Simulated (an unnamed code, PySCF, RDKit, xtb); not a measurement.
# Solving ZnAlH2BrO, step by step

Task: start from the formula ZnAlH2BrO, draw up candidate structures, narrow them down in stages, and characterise the one that lies lowest at 200 K.

Plan: many cheap relaxations first (GFN2-xTB), then density-functional screening, relaxation at PBE0-D3(BJ)/pcseg-1, vibrations and a final energy. The numbers are computed, not measured.

## (1) Possible bonding patterns

All bonding patterns within simple valence rules are listed by program: one Lewis structure each, at most two rings and one unusual centre or charged pair. O–O, O–halogen and N–halogen bonds and N–N–N chains are not drawn. That gives 11 candidates.

```csv
label,SMILES,spin
c008,[OH][AlH][Zn][Br],singlet
c069,[Br][Al@@H-]1[OH+][Zn]1,singlet
c102,[Br][Al]1[OH+][ZnH-]1,singlet
c116,[OH][Zn-]([AlH+])[Br],singlet
c127,[ZnH][O][AlH][Br],singlet
c164,[Br][Zn-]1[OH+][AlH]1,singlet
c252,[OH][Al+][ZnH-][Br],singlet
c310,[OH][ZnH-][Al+][Br],singlet
c322,[AlH2][O][Zn][Br],singlet
c711,[OH][Al]([ZnH])[Br],singlet
c754,[OH][Zn][AlH][Br],singlet
```

Candidates are built by distance geometry, with a force field where one applies, in up to four conformers (letters a to d). 16 starts with atoms placed at random are added, to find patterns that the rules miss.

## (2) Cheap relaxation of all starts

All 27 starts are relaxed the same way. One of them, c947 (atoms placed at random), in full:

start.xyz reads:

```xyz
6
c947
Al     1.824270     0.951210     0.140280
Br    -1.369170    -0.254730    -1.045230
O      0.075570     0.794790    -1.454640
Zn     1.087020    -1.177690     0.367580
H     -0.130520    -0.663950    -1.109320
H     -0.746940    -1.527580    -0.541170
```

The run is started by

```sh
xtb start.xyz --gfn 2 --opt
```

Standard output, cut to the lines that bear on the results:

```text
* xtb version 6.7.1
[...]
          :  # basis functions                  30          :
[...]
          :  # electrons                        20          :
[...]
          :  Hamiltonian                  GFN2-xTB          :
[...]
          :  net charge                          0          :
          :  unpaired electrons                  0          :
[...]
   *** convergence criteria satisfied after 19 iterations ***
[...]
   *** GEOMETRY OPTIMIZATION CONVERGED AFTER 58 ITERATIONS ***
[...]
   *** convergence criteria satisfied after 3 iterations ***
[...]
         ::                     SUMMARY                     ::
         :::::::::::::::::::::::::::::::::::::::::::::::::::::
         :: total energy             -10.918369613066 Eh    ::
         :: gradient norm              0.000483076123 Eh/a0 ::
         :: HOMO-LUMO gap              3.946320987049 eV    ::
         ::.................................................::
         :: SCC energy               -10.969205798506 Eh    ::
         :: -> isotropic ES            0.077767794156 Eh    ::
         :: -> anisotropic ES          0.003978037534 Eh    ::
         :: -> anisotropic XC         -0.008549039123 Eh    ::
         :: -> dispersion             -0.003346457634 Eh    ::
         :: repulsion energy           0.050836185440 Eh    ::
         :: add. restraining           0.000000000000 Eh    ::
         :: total charge              -0.000000000000 e     ::
         :::::::::::::::::::::::::::::::::::::::::::::::::::::
[...]
        10        2.0000           -0.3730783             -10.1520 (HOMO)
        11                         -0.2280537              -6.2057 (LUMO)
[...]
     #   Z          covCN         q      C6AA      α(0)
     1  13 Al       2.473     0.355    96.733    20.276
     2  35 Br       0.792    -0.247   191.533    22.313
     3   8 O        1.541    -0.472    22.385     6.383
     4  30 Zn       1.815     0.214   122.713    21.639
     5   1 H        0.806     0.306     0.702     1.316
     6   1 H        0.869    -0.156     8.052     4.444
[...]
     #   Z sym  total        # sym  WBO       # sym  WBO       # sym  WBO
 ---------------------------------------------------------------------------
     1  13 Al   3.530 --     3 O    1.376     2 Br   1.187     4 Zn   0.743
                             6 H    0.190
     2  35 Br   1.266 --     1 Al   1.187
     3   8 O    2.297 --     1 Al   1.376     5 H    0.861
     4  30 Zn   1.588 --     6 H    0.745     1 Al   0.743
     5   1 H    0.906 --     3 O    0.861
     6   1 H    0.946 --     4 Zn   0.745     1 Al   0.190
 ---------------------------------------------------------------------------
[...]
molecular dipole:
                 x           y           z       tot (Debye)
 q only:        0.746      -0.298      -0.160
   full:        1.627      -0.696      -0.319       4.571
molecular quadrupole (traceless):
[...]
          | TOTAL ENERGY              -10.918369613066 Eh   |
          | GRADIENT NORM               0.000483076123 Eh/α |
          | HOMO-LUMO GAP               3.946320987049 eV   |
           -------------------------------------------------
[...]
```

## (3) The minima found

26 of the 27 relaxations converged; 13 ended on a minimum already found. 13 distinct structures remain:

```csv
label,start,SMILES after,spin,energy (kcal/mol),note
c754a,drawn and random,[OH][AlH]([Zn])[Br] ‡,singlet,0.0,bonds changed
c279,random,[OH][AlH]([Zn])[Br] ‡,singlet,0.0,
c571,random,[O]1[AlH][Br][ZnH]1 ‡,singlet,13.5,
c947,random,[OH][Al]([ZnH])[Br],singlet,28.2,
c801,random and drawn,[OH][Al]([ZnH])[Br],singlet,28.2,
c102a,drawn,[OH][Al]([ZnH])[Br],singlet,28.3,bonds changed
c095,random,[OH][Al]([ZnH])[Br],singlet,28.6,
c252a,drawn,[OH][Al]([ZnH])[Br],singlet,28.7,bonds changed
c108,random,[AlH2][O][Zn][Br],singlet,30.8,
c860,random,[H][H].[Zn][O][Al][Br] ‡,singlet,53.5,fell apart
c127a,drawn,[H][H].[O][Al]([Zn])[Br] ‡,singlet,57.6,fell apart
c721,random,[Zn][AlH2][O][Br] ‡,singlet,73.9,
c462,random,[BrH].[O][Al][ZnH] ‡,singlet,96.7,fell apart
```

‡ marks the bonded skeleton alone, with all bonds drawn single: no Lewis structure was assigned that passes a check against the bond lengths.

## (4) Second filter: single points

A choice of the minima (the low ones first, few conformers of a pattern, up to a cap) and the lowest that fell apart get a single point at r2SCAN-D4/def2-SVP on the tight-binding geometry, and one at HF/STO-3G for comparison. The lowest singlets are also tried as triplets at the same geometry (label ending in t). Within 40 kcal/mol but not screened, among others: c102a, c095, c252a. The first, c754a:

input.yaml reads:

```yaml
crystal:
  periodic: [false, false, false]
  atoms:
    - {symbol: Al, position_ang: [0.751349, -0.031769, -0.561925]}
    - {symbol: Br, position_ang: [2.782438, -0.159993, -1.589563]}
    - {symbol: O, position_ang: [-0.379335, -1.184259, -0.879005]}
    - {symbol: Zn, position_ang: [1.813325, -1.059972, 1.427933]}
    - {symbol: H, position_ang: [-1.065969, -1.777106, -1.148236]}
    - {symbol: H, position_ang: [0.263544, 1.394023, -0.324696]}
basis:
  gaussian:
    orbitals: def2-SVP
hamiltonian:
  xc: {name: r2SCAN}
  dispersion: d4
scf:
  lower_state_search: off
```

The run is started by

```sh
dft run input.yaml --threads 1 --pin off --max-ram 2610MiB --events-out events.jsonl --progress --plain --runs-dir runs
```

Standard output, cut to the lines that bear on the results:

```text
Warning: RAYON_NUM_THREADS=1 ignored (pool sized by the plan → 1); use --threads N
Functional definition: r2SCAN
  name "r2SCAN"
[...]
1155 factors; their error is unknown
[...]
mean field -127123.84567589 eV, -4671.7151609517 hartree, gradient 5.8e-6 eV, S^2 0.000000; 0 other end points of the search recorded, 0 dependent functions left out
reference -127123.84569018 eV, -4671.7151614768 hartree; 44, 44 occupied and 61, 61 virtual orbitals, 1155 factors
Total energy: -127123.87888436 eV, -4671.7163813403 hartree
Checks for a lower state left out: stability, starts, cluster_reference, orbital_swaps, neighbouring_geometries, increment
```

Run time: 16 s. Hardware: 1 thread of Intel Xeon at 2.50GHz (Skylake/Cascade Lake), shared host.

Relative energies in kcal/mol, each column from its lowest structure that stays in one piece:

```csv
label,SMILES,spin,GFN2-xTB,HF/STO-3G,r2SCAN-D4/def2-SVP
c571,[O]1[AlH][Br][ZnH]1 ‡,singlet,13.5,56.9,0.0
c108,[AlH2][O][Zn][Br],singlet,30.8,0.0,1.8
c947,[OH][Al]([ZnH])[Br],singlet,28.2,–,7.1
c801,[OH][Al]([ZnH])[Br],singlet,28.2,66.0,7.4
c754a,[OH][AlH]([Zn])[Br] ‡,singlet,0.0,52.1,12.1
c279,[OH][AlH]([Zn])[Br] ‡,singlet,0.0,51.7,12.1
c860,[H][H].[Zn][O][Al][Br] ‡,singlet,53.5,142.8,60.4
c947t,[OH][Al]([ZnH])[Br],triplet,–,–,82.6
c108t,[AlH2][O][Zn][Br],triplet,–,–,115.5
c571t,[O]1[AlH][Br][ZnH]1 ‡,triplet,–,–,125.7
```

‡ marks the bonded skeleton alone, with all bonds drawn single: no Lewis structure was assigned that passes a check against the bond lengths.

Measured from c571, GFN2-xTB misplaces c754a by 26 kcal/mol against r2SCAN-D4/def2-SVP, so minima dropped on its energies alone could hide the lowest isomer.

## (5) Relaxing the best candidates

6 candidates are relaxed at PBE0-D3(BJ)/pcseg-1 (chosen among the lowest in one piece). The first, c571:

input.yaml reads:

```yaml
basis:
  gaussian:
    orbitals: pcseg-1.json
crystal:
  periodic: [false, false, false]
  atoms:
    - {symbol: Al, position_ang: [1.298428, -0.729156, 0.166004]}
    - {symbol: Br, position_ang: [0.279551, 1.402680, 0.244123]}
    - {symbol: O, position_ang: [0.244814, -1.476459, -0.812802]}
    - {symbol: Zn, position_ang: [-1.104050, -0.321524, -1.307990]}
    - {symbol: H, position_ang: [-2.326828, 0.006153, -2.018812]}
    - {symbol: H, position_ang: [2.549334, -0.836055, 0.971496]}
hamiltonian:
  xc: {name: PBE0}
  dispersion: d3bj
scf:
  lower_state_search: off
relax:
  f_tol: 0.003
```

The basis set pcseg-1 is read from a file made from the Basis Set Exchange's data (not shown).

The run is started by

```sh
dft run input.yaml --threads 1 --pin off --max-ram 2610MiB --events-out events.jsonl --progress --plain --runs-dir runs
```

Standard output, cut to the lines that bear on the results:

```text
Warning: RAYON_NUM_THREADS=1 ignored (pool sized by the plan → 1); use --threads N
[...]
Functional definition: PBE0
  name "PBE0"
[...]
1069 factors; integrals over basis functions are off by at most 3.2e-4 eV
[...]
mean field -127111.16828812 eV, -4671.2492755442 hartree, gradient 1.2e-6 eV, S^2 0.000000; 0 other end points of the search recorded, 0 dependent functions left out
[...]
reference -127111.16832638 eV, -4671.2492769500 hartree; 44, 44 occupied and 56, 56 virtual orbitals, 1069 factors
relax step   1: F+E_penalty+E_count = -127111.30771268 eV  Δ(F+E_penalty+E_count) = +0.000e0 eV  max|allowed force component| = 1.405e0 eV/Å  Δτ_max = 0.0000 Å  (16 SCF iters, accepted)
[...]
relax step   5: F+E_penalty+E_count = -127111.72381091 eV  Δ(F+E_penalty+E_count) = -2.137e-2 eV  max|allowed force component| = 1.734e-1 eV/Å  Δτ_max = 0.1988 Å  (21 SCF iters, accepted)
[...]
relax step  17: F+E_penalty+E_count = -127111.75335132 eV  Δ(F+E_penalty+E_count) = -1.571e-6 eV  max|allowed force component| = 2.313e-3 eV/Å  Δτ_max = 0.0029 Å  (14 SCF iters, accepted)
Total energy: -127111.75339143 eV, -4671.2707776940 hartree
Atom 0 at     1.283569    -0.365602     0.286137 Å, force    -0.000491     0.000225     0.002313 eV/Å
Atom 1 at     1.032129     1.819674     0.889551 Å, force     0.000423     0.000261    -0.000283 eV/Å
Atom 2 at     0.133326    -1.049463    -0.730926 Å, force     0.000481    -0.000507    -0.000950 eV/Å
Atom 3 at    -1.374397    -0.715280    -1.630597 Å, force    -0.000432     0.000122    -0.000204 eV/Å
Atom 4 at    -2.655235    -0.484128    -2.413584 Å, force    -0.001027     0.000005    -0.000642 eV/Å
Atom 5 at     2.521856    -1.159562     0.841437 Å, force     0.001046    -0.000108    -0.000233 eV/Å
Dipole moment:    -0.228523    -0.233634    -0.237408 e Å
Checks for a lower state left out: stability, starts, cluster_reference, orbital_swaps, neighbouring_geometries, increment
```

Wall time 3.8 min (1 thread of Intel Xeon at 2.50GHz (Skylake/Cascade Lake), shared host).

Energy change by step (eV): 0.0000, -0.2216, -0.3213, -0.3947, -0.4161, -0.4272, -0.4345, -0.4211, -0.4425, -0.4446, -0.4452, -0.4456, -0.4456, -0.4456, -0.4456, -0.4456, -0.4456.

After the run. Bond lengths: Al1–Br2 2.281 Å, Al1–O3 1.681 Å, O3–Zn4 1.787 Å, Zn4–H5 1.519 Å, Al1–H6 1.572 Å. Angles: Br2–Al1–O3 118.3°, Al1–O3–Zn4 143.7°, Br2–Al1–H6 118.5°, O3–Al1–H6 123.2°, O3–Zn4–H5 177.9°.

## (6) After refinement

```csv
label,spin,r2SCAN-D4/def2-SVP (kcal/mol),"PBE0-D3(BJ)/pcseg-1, relaxed (kcal/mol)",time,note
c571,singlet,0.0,0.0,3.8 min,rearranged to [ZnH][O][AlH][Br]
c801,singlet,7.4,5.8,3.3 min,same minimum as c947
c947,singlet,7.1,5.8,3.1 min,
c754a,singlet,12.1,6.0,2.9 min,
c279,singlet,12.1,6.0,2.9 min,same minimum as c754a
c108,singlet,1.8,9.4,4.3 min,
```

c571: Bond lengths: Al1–Br2 2.281 Å, Al1–O3 1.681 Å, O3–Zn4 1.787 Å, Zn4–H5 1.519 Å, Al1–H6 1.572 Å. Angles: Br2–Al1–O3 118.3°, Al1–O3–Zn4 143.7°, Br2–Al1–H6 118.5°, O3–Al1–H6 123.2°, O3–Zn4–H5 177.9°.

c801: Bond lengths: Al1–Br2 2.296 Å, Al1–O3 1.711 Å, Al1–Zn4 2.475 Å, Zn4–H5 1.567 Å, O3–H6 0.962 Å. Angles: Br2–Al1–O3 116.1°, Br2–Al1–Zn4 124.0°, O3–Al1–Zn4 119.9°, Al1–O3–H6 126.0°, Al1–Zn4–H5 179.8°.

c947: Bond lengths: Al1–Br2 2.296 Å, Al1–O3 1.711 Å, Al1–Zn4 2.475 Å, O3–H5 0.962 Å, Zn4–H6 1.567 Å. Angles: Br2–Al1–O3 116.1°, Br2–Al1–Zn4 124.0°, O3–Al1–Zn4 119.9°, Al1–O3–H5 126.0°, Al1–Zn4–H6 179.8°.

c754a: Bond lengths: Al1–Br2 2.291 Å, Al1–O3 1.710 Å, Al1–Zn4 2.844 Å, O3–H5 0.961 Å, Al1–H6 1.575 Å. Angles: Br2–Al1–O3 118.4°, Br2–Al1–Zn4 93.2°, O3–Al1–Zn4 99.5°, Br2–Al1–H6 120.3°, O3–Al1–H6 118.5°, Zn4–Al1–H6 94.2°, Al1–O3–H5 124.6°.

## (7) Are they minima? Harmonic frequencies

The lowest few in one piece go on as finalists (c108 drops out). Harmonic vibrations at PBE0-D3(BJ)/pcseg-1 test each finalist and give the zero-point energy and the thermal terms. The first, c571:

input.yaml reads:

```yaml
crystal:
  periodic: [false, false, false]
  atoms:
    - symbol: Al
      position_ang: [1.283569, -0.365602, 0.286137]
    - symbol: Br
      position_ang: [1.032129, 1.819674, 0.889551]
    - symbol: O
      position_ang: [0.133326, -1.049463, -0.730926]
    - symbol: Zn
      position_ang: [-1.374397, -0.715280, -1.630597]
    - symbol: H
      position_ang: [-2.655235, -0.484128, -2.413584]
    - symbol: H
      position_ang: [2.521856, -1.159562, 0.841437]
basis:
  gaussian:
    orbitals: pcseg-1.json
hamiltonian:
  xc: pbe0
  dispersion: d3bj
scf:
  lower_state_search: off
phonons: {}
```

The basis set pcseg-1 is read from a file made from the Basis Set Exchange's data (not shown).

The run is started by

```sh
dft run input.yaml --threads 1 --pin off --max-ram 2610MiB --events-out events.jsonl --progress --plain --runs-dir runs
```

Standard output, cut to the lines that bear on the results:

```text
Warning: RAYON_NUM_THREADS=1 ignored (pool sized by the plan → 1); use --threads N
[... 2 set-up lines as earlier in the session ...]
[...]
1066 factors; integrals over basis functions are off by at most 3.4e-4 eV
[...]
mean field -127111.63432761 eV, -4671.2664021793 hartree, gradient 5.8e-6 eV, S^2 0.000000; 0 other end points of the search recorded, 0 dependent functions left out
[...]
reference -127111.63436774 eV, -4671.2664036540 hartree; 44, 44 occupied and 56, 56 virtual orbitals, 1066 factors
[...]
1066 factors; integrals over basis functions are off by at most 3.4e-4 eV
mean field -127111.63425584 eV, -4671.2663995419 hartree, gradient 1.9e-6 eV, S^2 0.000000; 0 other end points of the search recorded, 0 dependent functions left out
[...]
reference -127111.63429598 eV, -4671.2664010171 hartree; 44, 44 occupied and 56, 56 virtual orbitals, 1066 factors
[...]
reference -127111.63435701 eV, -4671.2664032600 hartree; 44, 44 occupied and 56, 56 virtual orbitals, 1066 factors
Total energy: -127111.75338772 eV, -4671.2707775579 hartree
Atom 0 at     1.283569    -0.365602     0.286137 Å, force    -0.000481     0.000216     0.002314 eV/Å
Atom 1 at     1.032129     1.819674     0.889551 Å, force     0.000415     0.000273    -0.000283 eV/Å
Atom 2 at     0.133326    -1.049463    -0.730926 Å, force     0.000429    -0.000506    -0.000984 eV/Å
Atom 3 at    -1.374397    -0.715280    -1.630597 Å, force    -0.000384     0.000128    -0.000170 eV/Å
Atom 4 at    -2.655235    -0.484128    -2.413584 Å, force    -0.001027    -0.000000    -0.000644 eV/Å
Atom 5 at     2.521856    -1.159562     0.841437 Å, force     0.001047    -0.000111    -0.000233 eV/Å
Dipole moment:    -0.228524    -0.233634    -0.237408 e Å
Vibrations: 25.73 96.14 209.99 376.26 456.56 469.02 475.97 504.27 675.14 1008.91 1994.40 2001.20 cm⁻¹, zero-point energy 0.514138 eV
Checks for a lower state left out: stability, starts, cluster_reference, orbital_swaps, neighbouring_geometries, increment
```

Run time: 6.1 min. Hardware: 1 thread of Intel Xeon at 2.50GHz (Skylake/Cascade Lake), shared host.

## (8) Thermal terms of the finalists

At 200 K and 1 atm, ideal gas, rigid rotor and harmonic oscillator:

```csv
label,SMILES,spin,point group,lowest mode (cm⁻¹),zero-point (kcal/mol),G − E (kcal/mol)
c571,[ZnH][O][AlH][Br],singlet,Cs,26,11.9,-1.3
c947,[OH][Al]([ZnH])[Br],singlet,Cs,70,13.6,0.7
c754a,[OH][AlH]([Zn])[Br] ‡,singlet,C1,44,13.8,0.3
```

Chiral structures get −RT ln 2 for their mirror image.

‡ marks the bonded skeleton alone, with all bonds drawn single: no Lewis structure was assigned that passes a check against the bond lengths.

## (9) Last filter: a higher level

Single points at CCSD(T)/def2-SVP + MP2/def2-TZVPP - MP2/def2-SVP on the refined geometries decide the order.

c571, CCSD(T)/def2-SVP:

input.yaml reads:

```yaml
crystal:
  periodic: [false, false, false]
  atoms:
    - {symbol: Al, position_ang: [1.283569, -0.365602, 0.286137]}
    - {symbol: Br, position_ang: [1.032129, 1.819674, 0.889551]}
    - {symbol: O, position_ang: [0.133326, -1.049463, -0.730926]}
    - {symbol: Zn, position_ang: [-1.374397, -0.715280, -1.630597]}
    - {symbol: H, position_ang: [-2.655235, -0.484128, -2.413584]}
    - {symbol: H, position_ang: [2.521856, -1.159562, 0.841437]}
basis:
  gaussian: {orbitals: def2-SVP}
correlation: {method: ccsd_t, frozen_orbitals: {Br: 9, Al: 5, H: 0, Zn: 5, O: 1}}
```

The run is started by

```sh
dft run input.yaml --threads 1 --pin off --max-ram 2610MiB --events-out events.jsonl --progress --plain --runs-dir runs
```

Standard output, cut to the lines that bear on the results:

```text
Warning: RAYON_NUM_THREADS=1 ignored (pool sized by the plan → 1); use --threads N
Functional definition: HF
  name "HF"
[...]
988 factors; integrals over basis functions are off by at most 8.9e-4 eV
[...]
mean field -127012.09317907 eV, -4667.6083324419 hartree, gradient 2.3e-6 eV, S^2 0.000000; 0 other end points of the search recorded, 0 dependent functions left out
20 core orbitals not correlated, not the lowest: weight in the atoms' cores, before any rotation towards them, 1.000 or more for the frozen orbitals, at most 0.000 for the correlated occupied ones
reference -127012.09317907 eV, -4667.6083324419 hartree; 24, 24 occupied and 61, 61 virtual orbitals, 988 factors
second order -23.10569905 eV of doubles, -0.00000000 eV of singles
cycle   1  -21.98086943 eV  change     1.1e0 eV  update   1.3e-1
[...]
cycle   9  -22.77353798 eV  change   -2.0e-5 eV  update   3.8e-5
perturbative correction -0.57809042 eV, -0.0212444311 hartree
Total energy: -127035.44480747 eV, -4668.4664889573 hartree
```

Wall time 42 s (1 thread of Intel Xeon at 2.50GHz (Skylake/Cascade Lake), shared host).

## (10) c571 at MP2/def2-TZVPP

input.yaml, as its differences from that of step 9:

```diff
@@ -1 +1,4 @@
+basis:
+  gaussian:
+    orbitals: def2-TZVPP
 crystal:
@@ -9,4 +12,4 @@
     - {symbol: H, position_ang: [2.521856, -1.159562, 0.841437]}
-basis:
-  gaussian: {orbitals: def2-SVP}
-correlation: {method: ccsd_t, frozen_orbitals: {Br: 9, Al: 5, H: 0, Zn: 5, O: 1}}
+correlation:
+  method: mp2
+  frozen_orbitals: {Br: 9, Al: 5, H: 0, Zn: 5, O: 1}
```

The run is started by

```sh
dft run input.yaml --threads 1 --pin off --max-ram 2610MiB --events-out events.jsonl --progress --plain --runs-dir runs
```

Standard output:

```text
Warning: RAYON_NUM_THREADS=1 ignored (pool sized by the plan → 1); use --threads N
[... 2 set-up lines as earlier in the session ...]
  exchange = exact_x
  correlation = 0
1386 factors; integrals over basis functions are off by at most 1.1e-3 eV
mean field evaluation 1: about -127027.0714 eV, gradient 4.9e1 eV
mean field evaluation 2: about -127027.3577 eV, gradient 4.9e1 eV
mean field evaluation 4: about -127032.1961 eV, gradient 3.7e0 eV
mean field evaluation 8: about -127032.2692 eV, gradient 7.1e-1 eV
mean field evaluation 16: about -127032.2703 eV, gradient 1.5e-6 eV
mean field -127032.27030380 eV, -4668.3498280993 hartree, gradient 1.5e-6 eV, S^2 0.000000; 0 other end points of the search recorded, 0 dependent functions left out
20 core orbitals not correlated, not the lowest: weight in the atoms' cores, before any rotation towards them, 0.999 or more for the frozen orbitals, at most 0.001 for the correlated occupied ones
reference -127032.27030380 eV, -4668.3498280993 hartree; 24, 24 occupied and 169, 169 virtual orbitals, 1386 factors
second order -38.85707323 eV of doubles, -0.00000000 eV of singles
Total energy: -127071.12737703 eV, -4669.7777992023 hartree
```

It took 26 s on 1 thread of Intel Xeon at 2.50GHz (Skylake/Cascade Lake), shared host; peak memory 0.49 GiB.

[end of part 1 of 2]
